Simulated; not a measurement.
# Zr2Ag: one candidate structure

Aim: relax Zr2Ag from this start, AlB2 type (P6/mmm, No. 191), and see where it ends.

Computed with an electronic-structure code (DFT PBE, scalar-relativistic, plane waves, PAW, unless a step's input says otherwise).

## (1) The structure to begin with

The structure is hexagonal, space group P6/mmm (No. 191). The conventional cell has a = 4.032 Å, b = 4.032 Å, c = 4.354 Å, α = 90.00°, β = 90.00°, γ = 120.00°. Zr (site symmetry -6m2) has 3 Zr at 2.33 Å as nearest neighbours. Ag (site symmetry 6/mmm) has 12 Zr at 3.19 Å as nearest neighbours.

Structure file:

```
CELL_PARAMETERS angstrom
4.03244 0.00000 0.00000
-2.01622 3.49219 0.00000
0.00000 0.00000 4.35396
ATOMIC_POSITIONS crystal
Zr 0.33333 0.66667 0.50000
Zr 0.66667 0.33333 0.50000
Ag 0.00000 0.00000 0.00000
```

## (2) Probe: one point at the start

input.yaml

```yaml
crystal:
  lattice:
    - [4.0324368332, 0.0, 0.0]
    - [-2.0162184166, 3.4921927368, 0.0]
    - [0.0, 0.0, 4.3539600359]
  atoms:
    - { symbol: Zr, position: [0.3333333333, 0.6666666667, 0.5] }
    - { symbol: Zr, position: [0.6666666667, 0.3333333333, 0.5] }
    - { symbol: Ag, position: [0.0, 0.0, 0.0] }
basis:
  ecutwfc: 420
kpoints:
  mp_grid: { grid: [6, 6, 4] }
hamiltonian:
  xc: pbe
scf:
  occupations: { method: gaussian, width: 0.1 }
  lower_state_search: "off"
output:
  forces: true
  stress: true
  eigenvalues: true
```

On the command line:

```
$ dft run input.yaml --threads 1 --pin off --max-ram 2560MiB --backend cpu --events-out ev --progress --plain --runs-dir out
```

Log, shortened:

```text
[...]
SCF converged after 8 iterations
Free energy (F): -15953.366224 eV
[...]
E sigma→0 (E₀):  -15953.353662 eV
Entropy (-TS):   -0.025123 eV (-8.374 meV/atom)
Fermi energy:    14.770656 eV
[...]
--- Forces (eV/Å), atoms counted from 1 ---
  atom   1  Zr    -0.00000000     0.00000000     0.00000000
  atom   2  Zr     0.00000000    -0.00000000     0.00000000
  atom   3  Ag     0.00000000    -0.00000000     0.00000000
[...]
--- Stress (GPa, compression-positive) ---
       28.846040      -0.000000       0.000000
       -0.000000      28.846040       0.000000
        0.000000       0.000000     -14.787180
  P = ⅓ Tr σ = 14.3016 GPa (143.016 kbar)
--- Band table (eV; the first three rows and the last of 21) ---
  k-point 0: bands = ["-77.0750", "-40.5795", "-40.4954", "-40.4954", "-34.2313", "-32.4457", "-13.6120", "-13.6120", "-11.9082", "-10.5645", "-10.0343", "-10.0343", "9.3873", "10.0025", "10.5119", "10.5119", "10.6655", "10.6655", "14.0849", "14.6231", "14.6231", "15.7254", "15.7254", [...]
[...]
```

It took 1.7 s on 1 thread of Arm Neoverse V2, shared host; peak memory 0.32 GiB.

From the probe: pressure 14.3 GPa, largest force 0.00 eV/Å, gap on this mesh none (metal). Stress or forces are large, so a loose relaxation on a coarse mesh comes first.

## (3) Coarse relaxation

input.yaml, as its differences from that of step 2:

```diff
@@ -22 +22,6 @@
   eigenvalues: true
+relax:
+  adjacent_minimum: "off"
+  f_tol: 0.04
+  max_steps: 70
+  cell: { stress_tol: 0.4 }
```

On the command line:

```
$ dft run input.yaml --threads 1 --pin off --max-ram 2560MiB --backend cpu --events-out ev --progress --plain --runs-dir out
```

Log:

```text
Warning: RAYON_NUM_THREADS=1 ignored (pool sized by the plan → 1); use --threads N
Engine: dft, aarch64-unknown-linux-gnu
Pseudopotentials: kind: paw
Pseudopotential: Zr, paw, valence charge 12, recommended cutoff 420 eV (normal), Zr.paw
Pseudopotential: Ag, paw, valence charge 19, recommended cutoff 420 eV (normal), Ag.paw
Functional definition: PBE
  parameter kappa = 0.804
  parameter beta = 0.06672455060314922
  exchange = pbe_x(kappa = kappa, mu = beta*pi^2/3)
  correlation = pbe_c(beta = beta)
Crystal: 3 atoms, lattice volume = 61.313 Å³
Basis set: ecut = 420 eV, 1203 PW (Γ), exchange–correlation on 54×54×60 points (8 copies of the dense FFT grid, shifted against one another)
Bands: 26, of which v1, the nominal top of the filled ones, is band 22 counted from 1 (21 counted from 0)
Symmetry: 24 space group operations
Space group: P6/mmm (ITA 191), of the structure as read, at distance tolerance 3.9e-5 Å
k-points: 21 of 144
Non-local potential: Zr, projectors of the file, l = 0: 3, l = 1: 2, l = 2: 2, l = 3: 2
Non-local potential: Ag, projectors of the file, l = 0: 3, l = 1: 2, l = 2: 2, l = 3: 1
PAW form: soft (Blöchl's): semilocal exchange-correlation on the pseudo side does not see the compensation charge
PAW one-centre angular grid: Zr, 590 points (default); XC on 64 Gauss nodes
PAW one-centre angular grid: Ag, 590 points (default); XC on 64 Gauss nodes
Initial density: superposition of atomic densities (neutral atoms: chi_scale 0, normalization atom), corrected by the library's trained network
Initial wavefunctions: pseudopotential atomic-orbital guess
Functional: x = pbe(κ = 0.804, μ = 0.2195149727645171), c = pbe(β = 0.06672455060314922)
SCF iter   1: F=—  HF=-15953.440182 eV  |F-HF|=—  |Δ(HF+E_count)|=         —  Δρ=1.83e-2  dr2=2.89e-1  ethr=1.77e-3  ⟨swp⟩=4.2  Hψ=1886  notcnv=0
preconditioner: auto → Kerker (q_TF=auto, 2.572 Å⁻¹)  [metal: Δε(μ)=0.084 eV  Ē_g=5.119 eV  σ=0.100 eV  W_gap=0.40  n_scr=20 (ndim 8)  ℏωp=20.7 eV  f_vac=0.000  D(μ)=4.20/eV (n_scr^D=52)]
SCF iter   2: F=—  HF=-15953.390291 eV  |F-HF|=—  |Δ(HF+E_count)|=   4.99e-2  Δρ=9.75e-3  dr2=9.83e-2  ethr=6.72e-4  ⟨swp⟩=1.2  Hψ=719  notcnv=0
SCF iter   3: F=—  HF=-15953.367251 eV  |F-HF|=—  |Δ(HF+E_count)|=   2.30e-2  Δρ=1.99e-3  dr2=3.86e-3  ethr=2.29e-4  ⟨swp⟩=2.3  Hψ=769  notcnv=0  defer=1
SCF iter   4: F=—  HF=-15953.366522 eV  |F-HF|=—  |Δ(HF+E_count)|=   7.29e-4  Δρ=1.14e-3  dr2=1.16e-3  ethr=8.97e-6  ⟨swp⟩=2.0  Hψ=713  notcnv=0  defer=2
SCF iter   5: F=—  HF=-15953.366300 eV  |F-HF|=—  |Δ(HF+E_count)|=   2.22e-4  Δρ=4.08e-4  dr2=1.14e-4  ethr=2.69e-6  ⟨swp⟩=2.1  Hψ=839  notcnv=0  defer=1
SCF iter   6: F=—  HF=-15953.366289 eV  |F-HF|=—  |Δ(HF+E_count)|=   1.09e-5  Δρ=1.19e-4  dr2=8.24e-6  ethr=2.65e-7  ⟨swp⟩=2.0  Hψ=716  notcnv=0  defer=1
SCF iter   7: F=—  HF=-15953.366224 eV  |F-HF|=—  |Δ(HF+E_count)|=   6.59e-5  Δρ=2.11e-5  dr2=2.73e-7  ethr=1.92e-8  ⟨swp⟩=2.4  Hψ=826  notcnv=0  defer=1
SCF iter   8: F=-15953.366224 eV  HF=-15953.366224 eV  |F-HF|=1.54e-9  |Δ(HF+E_count)|=   7.85e-8  Δρ=4.94e-6  dr2=1.29e-8  ethr=2.33e-10  ⟨swp⟩=5.0  Hψ=1872  notcnv=0
SCF 1 converged in 8 iterations: F = -15953.366224 eV  dr2 = 1.29e-8
relax step   1: F+E_penalty+E_count = -15953.36622361 eV  Δ(F+E_penalty+E_count) = +0.000e0 eV  max|allowed force component| = 7.093e-17 eV/Å  Δτ_max = 0.0000 Å  P = +14.302 GPa  Ω = 61.313 Å³  (8 SCF iters, dr2 threshold 1.00e-7 eV, accepted)
Crystal: 3 atoms, lattice volume = 64.362 Å³
Basis set: ecut = 420 eV, 1231 PW (Γ), exchange–correlation on 54×54×60 points (8 copies of the dense FFT grid, shifted against one another)
Initial density: handed on by an earlier stage of this run
Initial wavefunctions: those handed on with the density
iter 1 solved again at ethr=1.36e-3 eV; its pass at ethr=3.10e-3 eV (dr2=5.83e-1 eV) is discarded
SCF iter   1: F=—  HF=-15954.637022 eV  |F-HF|=—  |Δ(HF+E_count)|=         —  Δρ=1.91e-2  dr2=5.84e-1  ethr=1.36e-3  ⟨swp⟩=1.0  Hψ=3211  notcnv=0
preconditioner: auto → Kerker (q_TF=auto, 2.551 Å⁻¹)  [metal: Δε(μ)=0.095 eV  Ē_g=5.186 eV  σ=0.100 eV  W_gap=0.48  n_scr=20 (ndim 8)  ℏωp=20.2 eV  f_vac=0.000  D(μ)=4.66/eV (n_scr^D=58)]
SCF iter   2: F=—  HF=-15954.535121 eV  |F-HF|=—  |Δ(HF+E_count)|=   1.02e-1  Δρ=9.09e-3  dr2=1.09e-1  ethr=1.36e-3  ⟨swp⟩=2.0  Hψ=655  notcnv=0
SCF iter   3: F=—  HF=-15954.509776 eV  |F-HF|=—  |Δ(HF+E_count)|=   2.53e-2  Δρ=2.96e-3  dr2=1.15e-2  ethr=2.54e-4  ⟨swp⟩=1.1  Hψ=716  notcnv=0  defer=1
SCF iter   4: F=—  HF=-15954.507341 eV  |F-HF|=—  |Δ(HF+E_count)|=   2.44e-3  Δρ=1.13e-3  dr2=6.99e-4  ethr=2.67e-5  ⟨swp⟩=2.0  Hψ=667  notcnv=0  defer=1
SCF iter   5: F=—  HF=-15954.507263 eV  |F-HF|=—  |Δ(HF+E_count)|=   7.81e-5  Δρ=3.01e-4  dr2=7.24e-5  ethr=1.63e-6  ⟨swp⟩=3.0  Hψ=1091  notcnv=0  defer=1
SCF iter   6: F=—  HF=-15954.507229 eV  |F-HF|=—  |Δ(HF+E_count)|=   3.41e-5  Δρ=6.95e-5  dr2=4.91e-6  ethr=1.68e-7  ⟨swp⟩=2.0  Hψ=723  notcnv=0  defer=1
SCF iter   7: F=-15954.507228 eV  HF=-15954.507228 eV  |F-HF|=8.34e-8  |Δ(HF+E_count)|=   4.41e-7  Δρ=1.28e-5  dr2=1.94e-7  ethr=6.98e-10  ⟨swp⟩=3.8  Hψ=2085  notcnv=0
the search or the solves at the SCF's close seem to have found levels that the self-consistency loop had missed (the run counts 1). By its estimate they hold under 1e-12 electrons; where the run keeps them, the occupations were computed again with them
SCF 2 converged in 7 iterations: F = -15954.507228 eV  dr2 = 1.94e-7
relax step   2: F+E_penalty+E_count = -15954.50722813 eV  Δ(F+E_penalty+E_count) = -1.141e0 eV  max|allowed force component| = 7.093e-17 eV/Å  Δτ_max = 0.0000 Å  P = +5.863 GPa  Ω = 64.362 Å³  energy of the carried Pulay correction = -1.481e-3 eV  (7 SCF iters, dr2 threshold 3.00e-7 eV, accepted)
Crystal: 3 atoms, lattice volume = 64.599 Å³
Basis set: ecut = 420 eV, 1255 PW (Γ), exchange–correlation on 54×54×60 points (8 copies of the dense FFT grid, shifted against one another)
iter 1 solved again at ethr=2.44e-4 eV; its pass at ethr=3.10e-3 eV (dr2=1.05e-1 eV) is discarded
SCF iter   1: F=—  HF=-15955.240083 eV  |F-HF|=—  |Δ(HF+E_count)|=         —  Δρ=8.75e-3  dr2=1.07e-1  ethr=2.44e-4  ⟨swp⟩=1.0  Hψ=2784  notcnv=0
preconditioner: auto → Kerker (q_TF=auto, 2.549 Å⁻¹)  [metal: Δε(μ)=0.055 eV  Ē_g=4.924 eV  σ=0.100 eV  W_gap=0.29  n_scr=20 (ndim 8)  ℏωp=20.1 eV  f_vac=0.000  D(μ)=4.84/eV (n_scr^D=58)]
SCF iter   2: F=—  HF=-15955.220754 eV  |F-HF|=—  |Δ(HF+E_count)|=   1.93e-2  Δρ=4.63e-3  dr2=2.81e-2  ethr=2.44e-4  ⟨swp⟩=1.1  Hψ=551  notcnv=0
SCF iter   3: F=—  HF=-15955.213762 eV  |F-HF|=—  |Δ(HF+E_count)|=   6.99e-3  Δρ=1.36e-3  dr2=1.62e-3  ethr=6.54e-5  ⟨swp⟩=2.2  Hψ=715  notcnv=0
SCF iter   4: F=—  HF=-15955.213448 eV  |F-HF|=—  |Δ(HF+E_count)|=   3.14e-4  Δρ=5.33e-4  dr2=2.29e-4  ethr=3.76e-6  ⟨swp⟩=2.1  Hψ=785  notcnv=0
SCF iter   5: F=—  HF=-15955.213398 eV  |F-HF|=—  |Δ(HF+E_count)|=   5.05e-5  Δρ=1.36e-4  dr2=2.19e-5  ethr=5.34e-7  ⟨swp⟩=2.2  Hψ=782  notcnv=0
SCF iter   6: F=—  HF=-15955.213394 eV  |F-HF|=—  |Δ(HF+E_count)|=   3.49e-6  Δρ=4.27e-5  dr2=1.91e-6  ethr=5.10e-8  ⟨swp⟩=2.0  Hψ=723  notcnv=0
SCF iter   7: F=-15955.213394 eV  HF=-15955.213394 eV  |F-HF|=1.46e-8  |Δ(HF+E_count)|=   2.70e-7  Δρ=8.19e-6  dr2=5.54e-8  ethr=6.98e-10  ⟨swp⟩=5.2  Hψ=2220  notcnv=0
SCF 3 converged in 7 iterations: F = -15955.213394 eV  dr2 = 5.54e-8
relax step   3: F+E_penalty+E_count = -15955.21339375 eV  Δ(F+E_penalty+E_count) = -7.062e-1 eV  max|allowed force component| = 8.018e-17 eV/Å  Δτ_max = 0.0000 Å  P = +2.850 GPa  Ω = 64.599 Å³  energy of the carried Pulay correction = -1.916e-3 eV  (7 SCF iters, dr2 threshold 3.00e-7 eV, accepted)
[... from here on, the SCF cycles and remarks between the steps are left out ...]
relax step   4: F+E_penalty+E_count = -15955.79162223 eV  Δ(F+E_penalty+E_count) = -5.782e-1 eV  max|allowed force component| = 4.318e-17 eV/Å  Δτ_max = 0.0000 Å  P = +1.925 GPa  Ω = 63.779 Å³  energy of the carried Pulay correction = -1.955e-3 eV  (7 SCF iters, dr2 threshold 3.00e-7 eV, accepted)
relax step   5: F+E_penalty+E_count = -15956.31189515 eV  Δ(F+E_penalty+E_count) = -5.203e-1 eV  max|allowed force component| = 2.467e-17 eV/Å  Δτ_max = 0.0000 Å  P = +2.101 GPa  Ω = 62.587 Å³  energy of the carried Pulay correction = -1.843e-3 eV  (7 SCF iters, dr2 threshold 3.00e-7 eV, accepted)
relax step   6: F+E_penalty+E_count = -15956.76934619 eV  Δ(F+E_penalty+E_count) = -4.575e-1 eV  max|allowed force component| = 1.850e-17 eV/Å  Δτ_max = 0.0000 Å  P = +2.417 GPa  Ω = 61.262 Å³  energy of the carried Pulay correction = -1.675e-3 eV  (7 SCF iters, dr2 threshold 3.00e-7 eV, accepted)
relax step   7: F+E_penalty+E_count = -15957.09985437 eV  Δ(F+E_penalty+E_count) = -3.305e-1 eV  max|allowed force component| = 1.480e-16 eV/Å  Δτ_max = 0.0000 Å  P = +3.169 GPa  Ω = 59.964 Å³  energy of the carried Pulay correction = -1.518e-3 eV  (7 SCF iters, dr2 threshold 3.00e-7 eV, accepted)
relax step   8: F+E_penalty+E_count = -15957.34548840 eV  Δ(F+E_penalty+E_count) = -2.456e-1 eV  max|allowed force component| = 1.850e-17 eV/Å  Δτ_max = 0.0000 Å  P = +0.314 GPa  Ω = 60.169 Å³  energy of the carried Pulay correction = -1.991e-3 eV  (7 SCF iters, dr2 threshold 3.00e-7 eV, accepted)
relax step   9: F+E_penalty+E_count = -15957.32821397 eV  Δ(F+E_penalty+E_count) = +1.727e-2 eV  max|allowed force component| = 1.388e-16 eV/Å  Δτ_max = 0.0000 Å  P = +1.927 GPa  Ω = 58.926 Å³  energy of the carried Pulay correction = -1.683e-3 eV  (6 SCF iters, dr2 threshold 3.00e-7 eV, rejected (line search))
relax step  10: F+E_penalty+E_count = -15957.35365220 eV  Δ(F+E_penalty+E_count) = -8.164e-3 eV  max|allowed force component| = 3.392e-17 eV/Å  Δτ_max = 0.0000 Å  P = -0.241 GPa  Ω = 60.195 Å³  energy of the carried Pulay correction = -2.081e-3 eV  (8 SCF iters, accepted)
relax step  11: F+E_penalty+E_count = -15957.35390482 eV  Δ(F+E_penalty+E_count) = -2.526e-4 eV  max|allowed force component| = 4.318e-17 eV/Å  Δτ_max = 0.0000 Å  P = -0.030 GPa  Ω = 60.115 Å³  energy of the carried Pulay correction = -2.042e-3 eV  (4 SCF iters, dr2 threshold 3.00e-7 eV, accepted)
relax step  12: F+E_penalty+E_count = -15957.46291682 eV  Δ(F+E_penalty+E_count) = -1.090e-1 eV  max|allowed force component| = 3.701e-17 eV/Å  Δτ_max = 0.0000 Å  P = +2.635 GPa  Ω = 60.115 Å³  stress off target by 3.95e0 GPa  SCF on the basis re-selected at this cell (its energy is not comparable with the rows above)  (7 SCF iters)
relax step  13: F+E_penalty+E_count = -15957.48631121 eV  Δ(F+E_penalty+E_count) = -2.339e-2 eV  max|allowed force component| = 7.401e-17 eV/Å  Δτ_max = 0.0000 Å  P = +0.820 GPa  Ω = 61.270 Å³  energy of the carried Pulay correction = -2.428e-4 eV  (6 SCF iters, dr2 threshold 3.00e-7 eV, accepted)
relax step  14: F+E_penalty+E_count = -15957.48893516 eV  Δ(F+E_penalty+E_count) = -2.624e-3 eV  max|allowed force component| = 7.401e-17 eV/Å  Δτ_max = 0.0000 Å  P = +0.006 GPa  Ω = 61.842 Å³  energy of the carried Pulay correction = -3.616e-4 eV  (6 SCF iters, dr2 threshold 3.00e-7 eV, accepted)
iter 1 solved again at ethr=4.34e-9 eV; its pass at ethr=3.10e-3 eV (dr2=1.87e-6 eV) is discarded
SCF iter   1: F=—  HF=-15957.489285 eV  |F-HF|=—  |Δ(HF+E_count)|=         —  Δρ=6.97e-5  dr2=3.84e-7  ethr=4.34e-9  ⟨swp⟩=3.7  Hψ=3564  notcnv=0
preconditioner: auto → Kerker (q_TF=auto, 2.568 Å⁻¹)  [metal: Δε(μ)=0.059 eV  Ē_g=4.837 eV  σ=0.100 eV  W_gap=0.32  n_scr=14 (ndim 8)  ℏωp=20.6 eV  f_vac=0.000  D(μ)=2.91/eV (n_scr^D=32)]
SCF iter   2: F=—  HF=-15957.489286 eV  |F-HF|=—  |Δ(HF+E_count)|=   1.70e-6  Δρ=3.49e-5  dr2=9.65e-8  ethr=8.94e-10  ⟨swp⟩=2.0  Hψ=885  notcnv=0
SCF iter   3: F=—  HF=-15957.489287 eV  |F-HF|=—  |Δ(HF+E_count)|=   7.68e-7  Δρ=8.69e-6  dr2=7.67e-9  ethr=2.24e-10  ⟨swp⟩=2.7  Hψ=940  notcnv=0
SCF iter   4: F=-15957.489287 eV  HF=-15957.489287 eV  |F-HF|=1.82e-12  |Δ(HF+E_count)|=   3.75e-8  Δρ=8.17e-7  dr2=2.81e-10  ethr=4.47e-12  ⟨swp⟩=4.0  Hψ=1994  notcnv=0
SCF 15 converged in 4 iterations: F = -15957.489287 eV  dr2 = 2.81e-10
relax step  15: F+E_penalty+E_count = -15957.48928722 eV  Δ(F+E_penalty+E_count) = -3.521e-4 eV  max|allowed force component| = 7.556e-17 eV/Å  Δτ_max = 0.0000 Å  P = +0.004 GPa  Ω = 61.842 Å³  stress off target by 1.21e-1 GPa  SCF on the basis re-selected at this cell (its energy is not comparable with the rows above)  (4 SCF iters)
basis re-selected at this cell: Δ(F+E_penalty+E_count) = -3.521e-4 eV, ΔP = -0.002 GPa vs the last step (what re-selecting the basis moved, of the pressure what is left beyond the Pulay correction that the steps carried, after the strain that the cell walked since its last selection, with what the two solves' SCF thresholds leave and, on support functions, any second-order correction that the steps lacked; it is no measure of the basis error at this ecutwfc). This SCF's stress stands 1.21e-1 GPa from its target on what of the cell is left free (relax.cell.stress_tol is 4.00e-1 GPa) and its largest allowed force component is 7.56e-17 eV/Å (relax.f_tol is 4.00e-2 eV/Å): within both
SCF converged after 4 iterations
Free energy (F): -15957.489287 eV
Harris-Foulkes:  -15957.489287 eV  (|F-HF|=1.82e-12)
Internal energy: -15957.474728 eV  (E = F + TS)
E sigma→0 (E₀):  -15957.482007 eV
Entropy (-TS):   -0.014560 eV (-4.853 meV/atom)
Fermi energy:    15.255035 eV
--- Per-component energies (eV) ---
  E_band       = -437.285721
  E_kinetic    = 1193.681089
  E_local      = -3906.076722  (includes V_loc(G=0)·N_el)
  E_nonlocal   = 241.114605
  E_hartree    = 1610.914021
  E_xc         = -508.728053
  E_vxc        = -617.622636  (∫ρ·V_xc dr)
  E_paw        = -9808.958889  (= ΣΔE_a)
  E_vpaw       = -570.210651  (= ΣTr[D̂ρ^β])
  E_aug_tail   = 0.000359  (compensation charges beyond the density's cutoff)
  E_ewald      = -4779.421136
  E_smearing   = -0.014560  (= −TS)
  E_closure    = 0.000000  (closes the sum)
  Σ components = -15957.489287   (vs F -15957.489287, Δ=0.00e0)
--- Forces (eV/Å), atoms counted from 1 ---
  atom   1  Zr    -0.00000000     0.00000000     0.00000000
  atom   2  Zr    -0.00000000    -0.00000000     0.00000000
  atom   3  Ag     0.00000000     0.00000000     0.00000000
  max |Σ_I F_I| component: 2.78e-17 eV/Å
--- Stress (GPa, compression-positive) ---
        0.066120      -0.000000       0.000000
        0.000000       0.066120       0.000000
        0.000000       0.000000      -0.121485
  P = ⅓ Tr σ = 0.0036 GPa (0.036 kbar)
--- Band table (eV; the first three rows and the last of 21) ---
  k-point 0: bands = ["-76.7717", "-40.2179", "-40.2179", "-40.1660", "-33.5968", "-33.3770", "-11.9793", "-11.9793", "-11.1802", "-11.1802", "-10.8711", "-10.7083", "8.9904", "9.8688", "10.7602", "10.7602", "11.5752", "11.5752", "13.5734", "14.0088", "14.0088", "14.3698", "15.7238", "15.7238", "18.6410", "18.6410"]
  k-point 1: bands = ["-76.7679", "-40.2200", "-40.2131", "-40.2131", "-33.5017", "-33.2864", "-11.8768", "-11.8768", "-11.6497", "-11.4270", "-11.1016", "-11.1016", "10.4079", "10.6823", "10.6823", "10.7023", "10.7023", "10.7879", "15.0777", "15.0777", "15.1628", "15.1628", "15.4952", "16.9622", "16.9622", "17.4241"]
  k-point 2: bands = ["-76.7640", "-40.2737", "-40.2082", "-40.2082", "-33.4042", "-33.1937", "-12.3582", "-12.0877", "-11.7716", "-11.7716", "-11.0215", "-11.0215", "10.1114", "10.1114", "10.5093", "10.5093", "11.4552", "13.0574", "14.1912", "14.1912", "15.5553", "15.5553", "15.7626", "17.0209", "17.0209", "17.5655"]
  k-point 20: bands = ["-76.7640", "-40.2736", "-40.2083", "-40.2083", "-33.3000", "-33.3000", "-12.2234", "-12.2234", "-11.8690", "-11.4008", "-11.4008", "-10.9120", "10.1704", "10.1704", "10.7642", "11.0296", "11.0296", "13.3463", "13.6705", "13.6705", "14.0206", "15.7934", "15.7934", "17.2950", "17.9958", "19.5849"]
--- Relaxed structure (13 steps of the walk, 12 accepted, 2 SCFs on fresh bases) ---
  F+E_penalty+E_count = -15957.48928722 eV   max|allowed force component| = 7.556e-17 eV/Å   (the final SCF, on the basis selected at the relaxed cell)
  cell:  # Å, volume = 61.8422 Å³
    - [5.0254083924718325, -1.0795905491147466e-33, 0.0]
    - [-2.5127041962359162, 4.352131332272125, 0.0]
    - [0.0, 0.0, 2.827559675728374]
  atoms:
    - { symbol: Zr, position: [0.33333333333333326, 0.6666666666666665, 0.5] }
    - { symbol: Zr, position: [0.6666666666666666, 0.33333333333333326, 0.5] }
    - { symbol: Ag, position: [2.773532209790074e-34, 9.766073067193171e-35, 0.0] }
```

Wall time 27 s (1 thread of Arm Neoverse V2, shared host); peak memory 0.34 GiB.

Step by step:

| step | E - E(step 1) (eV/cell) | largest force component (eV/Å) | pressure (GPa) | volume (Å³) |
| --- | --- | --- | --- | --- |
| 1 | 0.0000 | 0.0000 | 14.30 | 61.31 |
| 2 | -1.1410 | 0.0000 | 5.86 | 64.36 |
| 3 | -1.8472 | 0.0000 | 2.85 | 64.60 |
| 4 | -2.4254 | 0.0000 | 1.92 | 63.78 |
| 5 | -2.9457 | 0.0000 | 2.10 | 62.59 |
| 6 | -3.4031 | 0.0000 | 2.42 | 61.26 |
| 7 | -3.7336 | 0.0000 | 3.17 | 59.96 |
| 8 | -3.9793 | 0.0000 | 0.31 | 60.17 |
| 9 | -3.9620 | 0.0000 | 1.93 | 58.93 |
| 10 | -3.9874 | 0.0000 | -0.24 | 60.20 |
| 11 | -3.9877 | 0.0000 | -0.03 | 60.11 |
| 12 | -4.0967 | 0.0000 | 2.64 | 60.11 |
| 13 | -4.1201 | 0.0000 | 0.82 | 61.27 |
| 14 | -4.1227 | 0.0000 | 0.01 | 61.84 |
| 15 | -4.1231 | 0.0000 | 0.00 | 61.84 |

Step 1 is the start. Steps 12, 15 each repeat the geometry before them on a plane-wave basis chosen anew, so the energy can jump there without any move. Step 9 was tried and not accepted.

|  | before | after | change |
| --- | --- | --- | --- |
| a (Å) | 4.032 | 5.025 | +24.6 % |
| b (Å) | 4.032 | 5.025 | +24.6 % |
| c (Å) | 4.354 | 2.828 | -35.1 % |
| volume (Å³/atom) | 20.44 | 20.61 | +0.9 % |
| shortest distance (Å) | 2.328 | 2.828 | +21.5 % |
| space group (0.01 Å) | P6/mmm | P6/mmm | same |

The run keeps the 24 symmetry operations of the start, so it could not have lowered the symmetry.

(Continued in part 2 of 3.)
